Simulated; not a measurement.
# H₂Br radical: a reaction over two bond lengths

How does the energy of the system BrH + H, spin multiplicity 2 change over two coordinates at once? A grid of runs gives the map.

Computed with an electronic-structure code. Level: UHF/def2-TZVP.

## Step 1: Reference run: H2Br radical, relaxed

input.yaml

```yaml
crystal:
  periodic: [false, false, false]
  atoms:
    - { symbol: H, position_ang: [0.3415, 0.0263, -0.0223] }
    - { symbol: Br, position_ang: [-1.6518, -0.0303, 0.0325] }
    - { symbol: H, position_ang: [1.3103, 0.004, -0.0102] }
magnetization:
  spin_polarized: true
  initial_magnetization: 1
basis:
  gaussian: { orbitals: def2-TZVP }
hamiltonian:
  xc: hf
output:
  forces: true
relax:
  f_tol: 0.02
  max_steps: 120
  constraints: [{ distance: [0, 2] }, { distance: [0, 1] }]
  escape_saddle: false
```

Started as:

```
$ dft run input.yaml --threads 1 --pin off --max-ram 2560MiB --backend cpu --events-out ev --progress --plain --runs-dir out
```

The log of the run:

```text
Warning: RAYON_NUM_THREADS=1 ignored (pool sized by the plan → 1); use --threads N
The last accepted step is kept in <dir> (removed where the run ends without a failure and the disk answers)
Engine: dft, aarch64-unknown-linux-gnu
Functional definition: HF
  exchange = exact_x
  correlation = 0
447 factors; integrals over basis functions are off by at most 3.5e-4 eV
mean field evaluation 1: about -70027.4964 eV, gradient 7.2e0 eV
mean field evaluation 2: about -70027.4962 eV, gradient 7.2e0 eV
mean field evaluation 4: about -70028.2970 eV, gradient 1.8e0 eV
mean field evaluation 8: about -70028.3552 eV, gradient 2.7e-3 eV
mean field evaluation 16: about -70028.1684 eV, gradient 5.6e-1 eV
mean field evaluation 32: about -70028.1814 eV, gradient 5.0e-1 eV
mean field evaluation 64: about -70027.9545 eV, gradient 1.0e-5 eV
mean field -70028.35518822 eV, -2573.4945862431 hartree, gradient 2.6e-5 eV, S^2 0.792916; 3 other end points of the search recorded, 0 dependent functions left out
the calculation of the forces begins
reference -70028.35518822 eV, -2573.4945862431 hartree; 19, 18 occupied and 41, 42 virtual orbitals, 447 factors
relax step   1: F+E_penalty+E_count = -70028.35518822 eV  Δ(F+E_penalty+E_count) = +0.000e0 eV  max|allowed force component| = 4.044e-3 eV/Å  Δτ_max = 0.0000 Å  (160 SCF iters, accepted)
  distance H 0 - H 2 held at 0.969132 Å   reaction = +3.7349e0 eV/Å
  distance H 0 - Br 1 held at 1.994856 Å   reaction = -4.1004e-1 eV/Å
Total energy: -70028.35518822 eV, -2573.4945862431 hartree
Atom 0 at     0.341500     0.026300    -0.022300 Å, force     4.143374    -0.078351     0.038512 eV/Å
Atom 1 at    -1.651800    -0.030300     0.032500 Å, force    -0.409972    -0.010315     0.010239 eV/Å
Atom 2 at     1.310300     0.004000    -0.010200 Å, force    -3.733401     0.088666    -0.048752 eV/Å
Dipole moment:     0.107408     0.000297    -0.000812 e Å
```

Run time: 1.7 s. Hardware: 1 thread of Arm Neoverse V1, shared host; peak memory 0.1 GiB.

## Step 2: Setting up the map

The axes are (1) distance H1–H3 (bond that forms): 13 values from 0.666 to 1.866 Å; (2) distance H1–Br2 (bond that breaks): 13 values from 1.359 to 2.559 Å.

Relaxed at each point: all other coordinates. Energies count from a guessed transition structure relaxed with its forming and breaking bonds held. Points are written as (first, second).

Below, 3 of the grid's runs; all are launched alike.

## Step 3: The run at (0.720 Å, 2.559 Å)

input.yaml

```yaml
crystal:
  periodic: [false, false, false]
  atoms:
    - { symbol: H, position_ang: [0.612663, 0.034888, -0.030445] }
    - { symbol: Br, position_ang: [-1.944326, -0.038013, 0.04008] }
    - { symbol: H, position_ang: [1.331661, 0.003123, -0.009635] }
magnetization:
  spin_polarized: true
  initial_magnetization: 1
basis:
  gaussian: { orbitals: def2-TZVP }
hamiltonian:
  xc: hf
output:
  forces: true
relax:
  f_tol: 0.02
  max_steps: 50
  escape_saddle: false
  constraints: [{ distance: [0, 2] }, { distance: [0, 1] }]
```

Started as:

```
$ dft run input.yaml --threads 1 --pin off --max-ram 2560MiB --backend cpu --events-out ev --progress --plain --runs-dir out
```

The log of the run:

```text
Warning: RAYON_NUM_THREADS=1 ignored (pool sized by the plan → 1); use --threads N
The last accepted step is kept in <dir> (removed where the run ends without a failure and the disk answers)
Engine: dft, aarch64-unknown-linux-gnu
Functional definition: HF
  exchange = exact_x
  correlation = 0
440 factors; integrals over basis functions are off by at most 4.1e-4 eV
mean field evaluation 1: about -70028.7313 eV, gradient 6.5e0 eV
mean field evaluation 2: about -70028.7307 eV, gradient 6.5e0 eV
mean field evaluation 4: about -70029.2294 eV, gradient 5.1e-1 eV
mean field evaluation 8: about -70029.2323 eV, gradient 8.2e-3 eV
mean field evaluation 16: about -70029.2076 eV, gradient 2.5e-1 eV
mean field evaluation 32: about -70029.0430 eV, gradient 3.9e0 eV
mean field evaluation 64: about -70029.1817 eV, gradient 7.5e-1 eV
mean field evaluation 96: about -70029.2323 eV, gradient 8.6e-6 eV
mean field -70029.23227976 eV, -2573.5268187628 hartree, gradient 9.5e-6 eV, S^2 0.758950; 4 other end points of the search recorded, 0 dependent functions left out
the calculation of the forces begins
reference -70029.23227976 eV, -2573.5268187628 hartree; 19, 18 occupied and 41, 42 virtual orbitals, 440 factors
relax step   1: F+E_penalty+E_count = -70029.23227976 eV  Δ(F+E_penalty+E_count) = +0.000e0 eV  max|allowed force component| = 3.048e-3 eV/Å  Δτ_max = 0.0000 Å  (188 SCF iters, accepted)
  distance H 0 - H 2 held at 0.720000 Å   reaction = -6.2652e-1 eV/Å
  distance H 0 - Br 1 held at 2.559000 Å   reaction = -2.7385e-1 eV/Å
Total energy: -70029.23227976 eV, -2573.5268187628 hartree
Atom 0 at     0.612663     0.034888    -0.030445 Å, force    -0.351958     0.038490    -0.028026 eV/Å
Atom 1 at    -1.944326    -0.038013     0.040080 Å, force    -0.273387    -0.008468     0.008064 eV/Å
Atom 2 at     1.331661     0.003123    -0.009635 Å, force     0.625345    -0.030022     0.019962 eV/Å
Dipole moment:     0.020635    -0.000954     0.000630 e Å
```

Run time: 2.1 s. Hardware: 1 thread of Arm Neoverse V1, shared host; peak memory 0.1 GiB.

That is −20 kcal/mol from the zero.

## Step 4: Grid point (0.970 Å, 1.864 Å)

input.yaml

```yaml
crystal:
  periodic: [false, false, false]
  atoms:
    - { symbol: H, position_ang: [0.297619, 0.022893, -0.019412] }
    - { symbol: Br, position_ang: [-1.565032, -0.02785, 0.030126] }
    - { symbol: H, position_ang: [1.267414, 0.004958, -0.010713] }
magnetization:
  spin_polarized: true
  initial_magnetization: 1
basis:
  gaussian: { orbitals: def2-TZVP }
hamiltonian:
  xc: hf
output:
  forces: true
relax:
  f_tol: 0.02
  max_steps: 50
  escape_saddle: false
  constraints: [{ distance: [0, 2] }, { distance: [0, 1] }]
```

Started as:

```
$ dft run input.yaml --threads 1 --pin off --max-ram 2560MiB --backend cpu --events-out ev --progress --plain --runs-dir out
```

The log of the run:

```text
Warning: RAYON_NUM_THREADS=1 ignored (pool sized by the plan → 1); use --threads N
The last accepted step is kept in <dir> (removed where the run ends without a failure and the disk answers)
Engine: dft, aarch64-unknown-linux-gnu
Functional definition: HF
  exchange = exact_x
  correlation = 0
449 factors; integrals over basis functions are off by at most 4.0e-4 eV
mean field evaluation 1: about -70027.5023 eV, gradient 7.3e0 eV
mean field evaluation 2: about -70027.5022 eV, gradient 7.3e0 eV
mean field evaluation 4: about -70028.2407 eV, gradient 1.8e0 eV
mean field evaluation 8: about -70028.3019 eV, gradient 2.5e-3 eV
mean field evaluation 16: about -70028.0256 eV, gradient 8.5e-1 eV
mean field evaluation 32: about -70028.0247 eV, gradient 8.5e-1 eV
mean field evaluation 64: about -70027.6427 eV, gradient 7.9e-6 eV
mean field -70028.30192717 eV, -2573.4926289355 hartree, gradient 8.8e-6 eV, S^2 0.804531; 3 other end points of the search recorded, 0 dependent functions left out
the calculation of the forces begins
reference -70028.30192717 eV, -2573.4926289355 hartree; 19, 18 occupied and 41, 42 virtual orbitals, 449 factors
relax step   1: F+E_penalty+E_count = -70028.30192717 eV  Δ(F+E_penalty+E_count) = +0.000e0 eV  max|allowed force component| = 7.940e-3 eV/Å  Δτ_max = 0.0000 Å  (157 SCF iters, accepted)
  distance H 0 - H 2 held at 0.970000 Å   reaction = +3.0273e0 eV/Å
  distance H 0 - Br 1 held at 1.864000 Å   reaction = -3.5292e-1 eV/Å
Total energy: -70028.30192717 eV, -2573.4926289355 hartree
Atom 0 at     0.297619     0.022893    -0.019412 Å, force     3.379408    -0.054307     0.023944 eV/Å
Atom 1 at    -1.565032    -0.027850     0.030126 Å, force    -0.353113    -0.006894     0.007272 eV/Å
Atom 2 at     1.267414     0.004958    -0.010713 Å, force    -3.026296     0.061202    -0.031216 eV/Å
Dipole moment:     0.154519     0.001387    -0.001915 e Å
```

Run time: 1.7 s. Hardware: 1 thread of Arm Neoverse V1, shared host; peak memory 0.1 GiB.

That is 1.2 kcal/mol from the zero.

## Step 5: The run at (1.742 Å, 2.197 Å)

input.yaml

```yaml
crystal:
  periodic: [false, false, false]
  atoms:
    - { symbol: H, position_ang: [0.15088, 0.057804, -0.045766] }
    - { symbol: Br, position_ang: [-2.041758, -0.045423, 0.046369] }
    - { symbol: H, position_ang: [1.89088, -0.01238, -0.000604] }
magnetization:
  spin_polarized: true
  initial_magnetization: 1
basis:
  gaussian: { orbitals: def2-TZVP }
hamiltonian:
  xc: hf
output:
  forces: true
relax:
  f_tol: 0.02
  max_steps: 50
  escape_saddle: false
  constraints: [{ distance: [0, 2] }, { distance: [0, 1] }]
```

Started as:

```
$ dft run input.yaml --threads 1 --pin off --max-ram 2560MiB --backend cpu --events-out ev --progress --plain --runs-dir out
```

The log of the run:

```text
Warning: RAYON_NUM_THREADS=1 ignored (pool sized by the plan → 1); use --threads N
The last accepted step is kept in <dir> (removed where the run ends without a failure and the disk answers)
Engine: dft, aarch64-unknown-linux-gnu
Functional definition: HF
  exchange = exact_x
  correlation = 0
446 factors; integrals over basis functions are off by at most 2.6e-4 eV
mean field evaluation 1: about -70023.6959 eV, gradient 9.7e0 eV
mean field evaluation 2: about -70023.6961 eV, gradient 9.7e0 eV
mean field evaluation 4: about -70025.4457 eV, gradient 3.5e0 eV
mean field evaluation 8: about -70026.3547 eV, gradient 3.6e-1 eV
mean field evaluation 16: about -70024.6016 eV, gradient 8.0e0 eV
mean field evaluation 32: about -70025.5829 eV, gradient 3.5e-4 eV
mean field evaluation 64: about -70020.3119 eV, gradient 5.4e0 eV
mean field evaluation 96: about -70024.6347 eV, gradient 6.7e0 eV
mean field evaluation 128: about -70019.9894 eV, gradient 2.1e0 eV
mean field -70026.35698724 eV, -2573.4211537115 hartree, gradient 1.4e-5 eV, S^2 1.307422; 3 other end points of the search recorded, 0 dependent functions left out
the calculation of the forces begins
reference -70026.35698724 eV, -2573.4211537115 hartree; 19, 18 occupied and 41, 42 virtual orbitals, 446 factors
relax step   1: F+E_penalty+E_count = -70026.35698724 eV  Δ(F+E_penalty+E_count) = +0.000e0 eV  max|allowed force component| = 1.614e-3 eV/Å  Δτ_max = 0.0000 Å  (238 SCF iters, accepted)
  distance H 0 - H 2 held at 1.742000 Å   reaction = +7.3742e-1 eV/Å
  distance H 0 - Br 1 held at 2.196999 Å   reaction = +1.2205e0 eV/Å
Total energy: -70026.35698724 eV, -2573.4211537115 hartree
Atom 0 at     0.150880     0.057804    -0.045766 Å, force    -0.481472    -0.088668     0.071556 eV/Å
Atom 1 at    -2.041758    -0.045423     0.046369 Å, force     1.217877     0.058057    -0.051736 eV/Å
Atom 2 at     1.890880    -0.012380    -0.000604 Å, force    -0.736405     0.030612    -0.019820 eV/Å
Dipole moment:     0.159259     0.004124    -0.004068 e Å
```

It took 2.4 s on 1 thread of Arm Neoverse V1, shared host; peak memory 0.1 GiB.

That is 46 kcal/mol from the zero.

## Step 6: All points together

169 points were computed. Energies in kcal/mol, from a guessed transition structure relaxed with its forming and breaking bonds held:

| distance H1–Br2 (bond that breaks) (Å) ↓, distance H1–H3 (bond that forms) (Å) → | 0.666 | 0.720 | 0.794 | 0.878 | 0.970 | 1.068 | 1.171 | 1.278 | 1.389 | 1.504 | 1.621 | 1.742 | 1.866 |
| --- | --- | --- | --- | --- | --- | --- | --- | --- | --- | --- | --- | --- | --- |
| 2.559 | −18 | −20 | −19 | −13 | −4 | 7 | 19 | 30 | 39 | 45 | 49 | 52 | 54 |
| 2.435 | −17 | −19 | −18 | −13 | −4 | 7 | 19 | 30 | 38 | 44 | 48 | 51 | 53 |
| 2.314 | −16 | −18 | −17 | −12 | −3 | 8 | 19 | 29 | 37 | 42 | 46 | 49 | 51 |
| 2.197 | −14 | −16 | −15 | −10 | −2 | 8 | 19 | 28 | 35 | 40 | 44 | 46 | 48 |
| 2.082 | −11 | −14 | −13 | −9 | −1 | 9 | 18 | 26 | 32 | 37 | 40 | 42 | 44 |
| 1.971 | −8 | −11 | −11 | −7 | 0 | 9 | 17 | 23 | 28 | 32 | 35 | 37 | 38 |
| 1.864 | −5 | −8 | −8 | −5 | 1 | 8 | 14 | 20 | 24 | 26 | 28 | 29 | 30 |
| 1.761 | 0 | −4 | −5 | −2 | 2 | 7 | 12 | 15 | 18 | 19 | 20 | 21 | 21 |
| 1.663 | 6 | 2 | 0 | 0 | 3 | 6 | 8 | 10 | 11 | 12 | 12 | 12 | 12 |
| 1.571 | 14 | 8 | 5 | 4 | 4 | 5 | 6 | 6 | 6 | 6 | 5 | 5 | 4 |
| 1.487 | 23 | 16 | 11 | 8 | 7 | 6 | 5 | 4 | 3 | 2 | 1 | 0 | 0 |
| 1.413 | 33 | 25 | 19 | 14 | 11 | 8 | 6 | 4 | 2 | 1 | 0 | −1 | −2 |
| 1.359 | 43 | 34 | 26 | 20 | 16 | 12 | 9 | 6 | 4 | 2 | 1 | 0 | −1 |

On the same grid, ⟨S²⟩ (ħ²):

```tsv
distance H1–Br2 (bond that breaks) (Å) ↓, distance H1–H3 (bond that forms) (Å) →	0.666	0.720	0.794	0.878	0.970	1.068	1.171	1.278	1.389	1.504	1.621	1.742	1.866
2.559	0.76	0.76	0.76	0.76	0.76	0.77	0.82	0.99	1.16	1.30	1.40	1.47	1.53
2.435	0.76	0.76	0.76	0.76	0.76	0.78	0.84	1.00	1.15	1.27	1.37	1.44	1.48
2.314	0.76	0.76	0.76	0.76	0.77	0.79	0.87	1.00	1.13	1.24	1.32	1.38	1.43
2.197	0.76	0.76	0.76	0.77	0.78	0.81	0.88	1.00	1.10	1.19	1.26	1.31	1.34
2.082	0.76	0.76	0.76	0.77	0.78	0.82	0.89	0.98	1.06	1.12	1.17	1.21	1.23
1.971	0.76	0.76	0.77	0.78	0.80	0.83	0.89	0.95	1.00	1.03	1.06	1.07	1.08
1.864	0.76	0.77	0.77	0.78	0.80	0.84	0.88	0.91	0.93	0.93	0.93	0.92	0.90
1.761	0.77	0.77	0.78	0.79	0.81	0.83	0.85	0.86	0.85	0.84	0.82	0.80	0.78
1.663	0.77	0.77	0.78	0.79	0.80	0.82	0.82	0.81	0.80	0.79	0.77	0.76	0.76
1.571	0.77	0.77	0.78	0.79	0.80	0.80	0.79	0.78	0.77	0.77	0.76	0.76	0.75
1.487	0.77	0.77	0.78	0.78	0.78	0.78	0.78	0.77	0.76	0.76	0.75	0.75	0.75
1.413	0.77	0.77	0.78	0.78	0.78	0.77	0.77	0.76	0.76	0.75	0.75	0.75	0.75
1.359	0.77	0.77	0.77	0.77	0.77	0.77	0.76	0.76	0.76	0.75	0.75	0.75	0.75
```

Energy (kcal/mol) at eleven even steps along the easiest path on the interpolated surface, from (0.720 Å, 2.559 Å): −20, −19, −17, −13, −8, 3, 5, 3, 1, −1, −2.

## Step 7: Results

```
               quantity                                                                               value
           lowest point                                                    (0.720 Å, 2.559 Å), −20 kcal/mol
 highest computed point                                    (1.866 Å, 2.559 Å), 74 kcal/mol above the lowest
              ⟨S²⟩ (ħ²)  0.75 at (1.866 Å, 1.359 Å) to 1.53 at (1.866 Å, 2.559 Å); 0.76 at the lowest point
time for the whole task                                                    4.3 min on 1 thread, shared host
```

**Reading.** The lowest computed point is at (0.720 Å, 2.559 Å), −20 kcal/mol from a guessed transition structure relaxed with its forming and breaking bonds held. It lies at the edge of the scanned range, so the true minimum may lie outside. The highest computed point, (1.866 Å, 2.559 Å), lies 74 kcal/mol above the lowest. Two valleys reach the map's edge, at (0.720 Å, 2.559 Å) and at (1.866 Å, 1.413 Å). On the interpolated surface the pass between them lies about 26 kcal/mol above the first of these points and 7.2 kcal/mol above the second.
